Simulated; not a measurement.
# Be3BAs: a trial structure relaxed

The task: take a trial cell of Be3BAs to zero force and stress.

Computed with an electronic-structure code (DFT PBE, scalar-relativistic, plane waves, PAW, unless a step's input says otherwise).

### 1 The system as given

The structure is tetragonal, space group P-4m2 (No. 115). Conventional cell: a = 3.622 Å, b = 3.622 Å, c = 3.675 Å, α = 90.00°, β = 90.00°, γ = 90.00°. Be (site symmetry 2mm) is surrounded by 2 B at 1.82 Å and 2 Be at 2.47 Å and 2 As at 2.47 Å. Be (site symmetry -4m2) has 2 B at 1.84 Å and 4 Be at 2.47 Å and 4 As at 2.56 Å as nearest neighbours. Around B (site symmetry -4m2) lie 6 Be at 1.82 to 1.84 Å. Around As (site symmetry -4m2) lie 12 Be at 2.47 to 2.69 Å.

As a file:

```cif
data_structure
_symmetry_space_group_name_H-M 'P-4m2'
_symmetry_Int_Tables_number 115
_cell_length_a 3.6224
_cell_length_b 3.6224
_cell_length_c 3.6746
_cell_angle_alpha 90.000
_cell_angle_beta 90.000
_cell_angle_gamma 90.000
_cell_volume 48.22
loop_
_atom_site_label
_atom_site_type_symbol
_atom_site_symmetry_multiplicity
_atom_site_Wyckoff_symbol
_atom_site_fract_x
_atom_site_fract_y
_atom_site_fract_z
_atom_site_occupancy
Be1 Be 2 g 0.00000 0.50000 0.54121 1
Be2 Be 1 b 0.50000 0.50000 0.00000 1
B1 B 1 c 0.50000 0.50000 0.50000 1
As1 As 1 a 0.00000 0.00000 0.00000 1
```

The cell is invented: DyBPd3 type (Pm-3m) distorted into a subgroup (P-4m2, No. 115). Its size is a rough estimate.

### 2 The guess as it stands, on a coarse mesh

input.yaml reads:

```yaml
crystal:
  lattice:
    - [3.62237245, 0.0, 0.0]
    - [0.0, 3.62237245, 0.0]
    - [0.0, 0.0, 3.67460324]
  atoms:
    - { symbol: Be, position: [0.0, 0.5, 0.54121125] }
    - { symbol: Be, position: [0.5, 0.0, 0.45878875] }
    - { symbol: Be, position: [0.5, 0.5, 0.0] }
    - { symbol: B, position: [0.5, 0.5, 0.5] }
    - { symbol: As, position: [0.0, 0.0, 0.0] }
basis:
  ecutwfc: 420
kpoints:
  mp_grid: { grid: [6, 6, 6] }
hamiltonian:
  xc: pbe
scf:
  occupations: { method: gaussian, width: 0.1 }
  lower_state_search: "off"
output:
  forces: true
  stress: true
  eigenvalues: true
```

On the command line:

```console
dft run input.yaml --threads 1 --pin off --max-ram 2048MiB --backend cpu --events-out ev --progress --plain --runs-dir out
```

What it wrote, shortened:

```text
[...]
SCF converged after 6 iterations
Free energy (F): -5288.082920 eV
[...]
E sigma→0 (E₀):  -5288.080988 eV
Entropy (-TS):   -0.003863 eV (-0.773 meV/atom)
Fermi energy:    10.381083 eV
[...]
--- Forces (eV/Å), atoms counted from 1 ---
  atom   1  Be    -0.00000000     0.00000000     0.34522199
  atom   2  Be    -0.00000000     0.00000000    -0.34522199
  atom   3  Be    -0.00000000     0.00000000     0.00000000
  atom   4  B     -0.00000000     0.00000000     0.00000000
  atom   5  As     0.00000000     0.00000000     0.00000000
[...]
--- Stress (GPa, compression-positive) ---
       15.352874       0.000000      -0.000000
        0.000000      15.352874       0.000000
        0.000000       0.000000      13.691522
  P = ⅓ Tr σ = 14.7991 GPa (147.991 kbar)
--- Band table (eV; the first three rows and the last of 40) ---
  k-point 0: bands = ["-25.3753", "-25.3710", "-25.3704", "-25.3704", "-25.3666", "-3.6775", "4.2108", "5.1038", "5.2377", "5.2377", "11.3405", "11.6773", "11.8018", "11.8018", "11.8530", "16.7870", "16.7870"]
[...]
```

Run time: 4.1 s. Hardware: 1 thread of Arm Neoverse V2, shared host; peak memory 0.32 GiB.

The probe gives pressure 14.8 GPa, largest force 0.35 eV/Å, gap on this mesh none (metal). A cheap, loose relaxation comes first.

(Part 1 of 3 ends here.)
